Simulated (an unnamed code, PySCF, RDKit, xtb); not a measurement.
# CH4F3GaO: which of the isomers drawn lies lowest?

A sample of isomers of CH4F3GaO is drawn. Aim: find which of them has the lowest free energy at 298.15 K, then its properties. The sample is small against all isomers, and the most stable one of this formula need not be in it. One structure proposed beforehand is put among the starts (marked given), to see whether the search confirms or beats it.

The funnel: GFN2-xTB relaxations, single points with a density functional, relaxations at PBE0-D4/def2-SVP, harmonic vibrations (at GFN2-xTB), and a last energy at a higher level. All values are calculated.

1 further run of the same task is left out (set aside as unsound or not needed).

### 1 Candidates

Isomers were drawn by moving bonds and hydrogen atoms under normal valences; this is a sample, not all of them. O–O, O–halogen and N–halogen bonds and N–N–N chains are not drawn. That gives 10 candidates.

```
label                         SMILES     spin
 c093  [OH2+][CH2][Ga-]([F])([F])[F]  singlet
 c140      [OH2+][C](F)(F)[GaH2-][F]  singlet
 c192   [OH2+][C@H](F)[GaH-]([F])[F]  singlet
 c207     [OH2+][Ga@H-]([F])[CH](F)F  singlet
 c241          FC[OH+][GaH-]([F])[F]  singlet
 c267    [OH2+][Ga-]([F])([F])[CH2]F  singlet
 c383       C[OH+][Ga-]([F])([F])[F]  singlet
 c532           FC(F)(F)[OH+][GaH3-]  singlet
 c859           [F][GaH2-][OH+]C(F)F  singlet
 c938        [OH2+][GaH2-][C](F)(F)F  singlet
```

Candidates are built by distance geometry, with a force field where one applies, in up to four conformers (letters a to d).

### 2 Search with GFN2-xTB

All 22 starts are relaxed the same way. One of them, c093a (drawn by moving bonds, embedded by distance geometry and UFF), in full:

The input, start.xyz:

```xyz
10
c093a
C      0.676732     0.263371    -1.071165
F     -2.005053     1.519037    -1.744293
F     -2.077820    -1.104092    -0.570506
F     -1.355306     1.145639     1.078993
Ga    -1.267878     0.456355    -0.554143
O      0.753950    -0.256948    -2.412385
H      1.722393    -0.274781    -2.594504
H      0.439594    -1.181951    -2.448833
H      1.165585     1.227492    -0.965981
H      1.168264    -0.519187    -0.372652
```

The run is started by

```sh
$ xtb start.xyz --gfn 2 --opt
```

The log of the run, cut to the lines that bear on the results:

```text
* xtb version 6.7.1
[...]
          :  # basis functions                  34          :
[...]
          :  # electrons                        38          :
[...]
          :  Hamiltonian                  GFN2-xTB          :
[...]
          :  net charge                          0          :
          :  unpaired electrons                  0          :
[...]
   *** convergence criteria satisfied after 12 iterations ***
[...]
   *** GEOMETRY OPTIMIZATION CONVERGED AFTER 23 ITERATIONS ***
[...]
   *** convergence criteria satisfied after 3 iterations ***
[...]
         ::                     SUMMARY                     ::
         :::::::::::::::::::::::::::::::::::::::::::::::::::::
         :: total energy             -23.757976315250 Eh    ::
         :: gradient norm              0.000471979499 Eh/a0 ::
         :: HOMO-LUMO gap              5.667904108512 eV    ::
         ::.................................................::
         :: SCC energy               -23.830410218182 Eh    ::
         :: -> isotropic ES            0.108962064636 Eh    ::
         :: -> anisotropic ES          0.000735743856 Eh    ::
         :: -> anisotropic XC          0.000104418063 Eh    ::
         :: -> dispersion             -0.004732803702 Eh    ::
         :: repulsion energy           0.072433902933 Eh    ::
         :: add. restraining           0.000000000000 Eh    ::
         :: total charge               0.000000000000 e     ::
         :::::::::::::::::::::::::::::::::::::::::::::::::::::
[...]
        19        2.0000           -0.4487190             -12.2103 (HOMO)
        20                         -0.2404274              -6.5424 (LUMO)
[...]
          | TOTAL ENERGY              -23.757976315250 Eh   |
          | GRADIENT NORM               0.000471979499 Eh/α |
          | HOMO-LUMO GAP               5.667904108512 eV   |
           -------------------------------------------------
[...]
```

### 3 Distinct minima at GFN2-xTB

22 of the 22 relaxations converged; 6 ended on a minimum already found. 16 distinct structures remain:

```
label  start                        SMILES after     spin  energy (kcal/mol)           note
c383a  given            C[OH+][Ga-]([F])([F])[F]  singlet                0.0               
c241c  drawn          [F][GaH][F].[OH][CH2][F] ‡  singlet               17.3  loosely bound
c241a  drawn          [F][GaH][F].[OH][CH2][F] ‡  singlet               19.0  loosely bound
c241d  drawn          [F][GaH][F].[OH][CH2][F] ‡  singlet               19.2     fell apart
c241b  drawn               FC[OH+][GaH-]([F])[F]  singlet               19.3               
c267b  drawn         [OH2+][Ga-]([F])([F])[CH2]F  singlet               27.5               
c267a  drawn         [OH2+][Ga-]([F])([F])[CH2]F  singlet               27.5               
c093a  drawn       [OH2+][CH2][Ga-]([F])([F])[F]  singlet               39.7               
c859a  drawn        [F][GaH2].[OH][CH]([F])[F] ‡  singlet               51.2     fell apart
c207a  drawn          [OH2+][Ga@H-]([F])[CH](F)F  singlet               62.2               
c192c  drawn        [OH2+][C@H](F)[GaH-]([F])[F]  singlet               63.4               
c192b  drawn        [OH2+][C@H](F)[GaH-]([F])[F]  singlet               65.3               
c140a  drawn  [H][H].[OH][C]([F])([F])[GaH][F] ‡  singlet               86.6     fell apart
c532a  drawn       [GaH3].[OH][C]([F])([F])[F] ‡  singlet              102.2     fell apart
c938a  drawn             [OH2+][GaH2-][C](F)(F)F  singlet              104.0               
c140b  drawn           [OH2+][C](F)(F)[GaH2-][F]  singlet              105.9
```

‡ marks the bonded skeleton alone, with all bonds drawn single: no Lewis structure was assigned that passes a check against the bond lengths.

### 4 Single points on the low minima

A choice of the minima (the low ones first, few conformers of a pattern, up to a cap) and the lowest that fell apart get a single point at r2SCAN-D4/def2-SVP on the tight-binding geometry, and one at HF/STO-3G for comparison. The lowest singlets are also tried as triplets at the same geometry (label ending in t). The first, c383a:

The input, input.yaml:

```yaml
crystal:
  periodic: [false, false, false]
  atoms:
    - symbol: C
      position_ang: [0.400825, -1.158861, 0.839108]
    - symbol: F
      position_ang: [-1.898630, 0.375604, -1.559323]
    - symbol: F
      position_ang: [0.536654, 2.036696, -1.738307]
    - symbol: F
      position_ang: [-1.165666, 1.988483, 0.785000]
    - symbol: Ga
      position_ang: [-0.710217, 1.342561, -0.751104]
    - symbol: O
      position_ang: [0.598248, -0.093605, -0.094402]
    - symbol: H
      position_ang: [1.320411, -1.323948, 1.405834]
    - symbol: H
      position_ang: [0.095734, -2.074868, 0.329043]
    - symbol: H
      position_ang: [-0.393515, -0.839421, 1.513552]
    - symbol: H
      position_ang: [1.299157, -0.303741, -0.726403]
basis:
  gaussian:
    orbitals: def2-SVP
magnetization:
  spin_polarized: false
hamiltonian:
  xc: {name: r2SCAN}
  dispersion: d4
scf:
  lower_state_search: off
output: {orbitals: {seedname: orbitals}}
```

The run is started by

```sh
$ dft run input.yaml --threads 2 --pin off --max-ram 5220MiB --events-out events.jsonl --progress --plain --runs-dir runs
```

The log of the run, cut to the lines that bear on the results:

```text
Warning: RAYON_NUM_THREADS=2 ignored (pool sized by the plan → 2); use --threads N
Functional definition: r2SCAN
  name "r2SCAN"
[...]
1332 factors; their error is unknown
[...]
mean field -63660.96036344 eV, -2339.4971424078 hartree, gradient 1.8e-6 eV, S^2 0.000000; 0 other end points of the search recorded, 0 dependent functions left out
reference -63660.96037693 eV, -2339.4971429033 hartree; 38, 38 occupied and 84, 84 virtual orbitals, 1332 factors
Total energy: -63661.00592803 eV, -2339.4988168754 hartree
Checks for a lower state left out: stability, starts, cluster_reference, orbital_swaps, neighbouring_geometries, increment
```

Wall time 2.5 s (2 threads of Arm Neoverse V1, shared host); peak memory 0.16 GiB.

Relative energies in kcal/mol, each column from its lowest structure that stays in one piece:

```
 label                       SMILES     spin  GFN2-xTB  HF/STO-3G  r2SCAN-D4/def2-SVP
 c383a     C[OH+][Ga-]([F])([F])[F]  singlet       0.0        0.0                 0.0
 c267a  [OH2+][Ga-]([F])([F])[CH2]F  singlet      27.5       22.6                28.3
 c267b  [OH2+][Ga-]([F])([F])[CH2]F  singlet      27.5       21.9                28.5
 c241b        FC[OH+][GaH-]([F])[F]  singlet      19.3       12.5                32.2
 c241c   [F][GaH][F].[OH][CH2][F] ‡  singlet      17.3       20.1                35.6
 c241a   [F][GaH][F].[OH][CH2][F] ‡  singlet      19.0       20.5                36.4
 c241d   [F][GaH][F].[OH][CH2][F] ‡  singlet      19.2       24.9                37.8
c267at  [OH2+][Ga-]([F])([F])[CH2]F  triplet         –          –               163.9
c383at     C[OH+][Ga-]([F])([F])[F]  triplet         –          –               170.1
```

‡ marks the bonded skeleton alone, with all bonds drawn single: no Lewis structure was assigned that passes a check against the bond lengths.

### 5 A second chance for lost patterns

Some ordinary bonding patterns rearranged or fell apart under GFN2-xTB. Their starts are relaxed at r2SCAN-D4/def2-SVP instead (label ending in r). The first, c532ar:

The input, input.yaml:

```yaml
crystal:
  periodic: [false, false, false]
  atoms:
    - {symbol: C, position_ang: [-1.081382, -0.052607, -2.005130]}
    - {symbol: F, position_ang: [-1.453791, -1.147863, -1.246389]}
    - {symbol: F, position_ang: [-1.445175, -0.242667, -3.358002]}
    - {symbol: F, position_ang: [-1.785418, 1.053716, -1.594117]}
    - {symbol: Ga, position_ang: [0.858658, 0.478728, -0.204951]}
    - {symbol: O, position_ang: [0.315171, 0.229099, -1.967332]}
    - {symbol: H, position_ang: [0.739474, -0.594558, -2.209484]}
    - {symbol: H, position_ang: [2.402520, 0.805185, -0.185020]}
    - {symbol: H, position_ang: [0.570986, -0.820800, 0.680823]}
    - {symbol: H, position_ang: [0.031885, 1.759260, 0.421771]}
basis:
  gaussian:
    orbitals: def2-SVP
relax:
  f_tol: 0.01
output: {orbitals: {seedname: orbitals}}
hamiltonian:
  xc: {name: r2SCAN}
  dispersion: d4
scf:
  lower_state_search: off
```

The run is started by

```sh
$ dft run input.yaml --threads 2 --pin off --max-ram 5220MiB --events-out events.jsonl --progress --plain --runs-dir runs
```

The log of the run, cut to the lines that bear on the results:

```text
Warning: RAYON_NUM_THREADS=2 ignored (pool sized by the plan → 2); use --threads N
[...]
Functional definition: r2SCAN
  name "r2SCAN"
[...]
1332 factors; their error is unknown
[...]
mean field -63655.53353293 eV, -2339.2977100649 hartree, gradient 8.9e-6 eV, S^2 0.000000; 0 other end points of the search recorded, 0 dependent functions left out
[...]
reference -63655.53354350 eV, -2339.2977104531 hartree; 38, 38 occupied and 84, 84 virtual orbitals, 1332 factors
[...]
Atom 6 at     0.755323    -0.190938    -2.411077 Å, force    -0.000379     0.000733    -0.001031 eV/Å
Atom 7 at     2.407618     0.269049    -0.341712 Å, force    -0.000973     0.000128     0.000192 eV/Å
Atom 8 at     0.153012    -0.446106     0.959020 Å, force    -0.000487    -0.000398    -0.001052 eV/Å
Atom 9 at     0.604770     2.164779     0.361029 Å, force     0.000772     0.000460    -0.000782 eV/Å
Dipole moment:     0.061694    -0.197002    -0.519741 e Å
Checks for a lower state left out: stability, starts, cluster_reference, orbital_swaps, neighbouring_geometries, increment
```

It took 80 s on 2 threads of Arm Neoverse V1, shared host; peak memory 0.17 GiB.

Energies at r2SCAN-D4/def2-SVP after that relaxation, from the lowest structure of the screen (which was not relaxed at this level):

```
 label                         SMILES     spin  energy (kcal/mol)
c532ar  [GaH3].[OH][C]([F])([F])[F] ‡  singlet               87.9
c859ar           [F][GaH2-][OH+]C(F)F  singlet               56.9
```

‡ marks the bonded skeleton alone, with all bonds drawn single: no Lewis structure was assigned that passes a check against the bond lengths.

(Continued in part 2 of 3.)
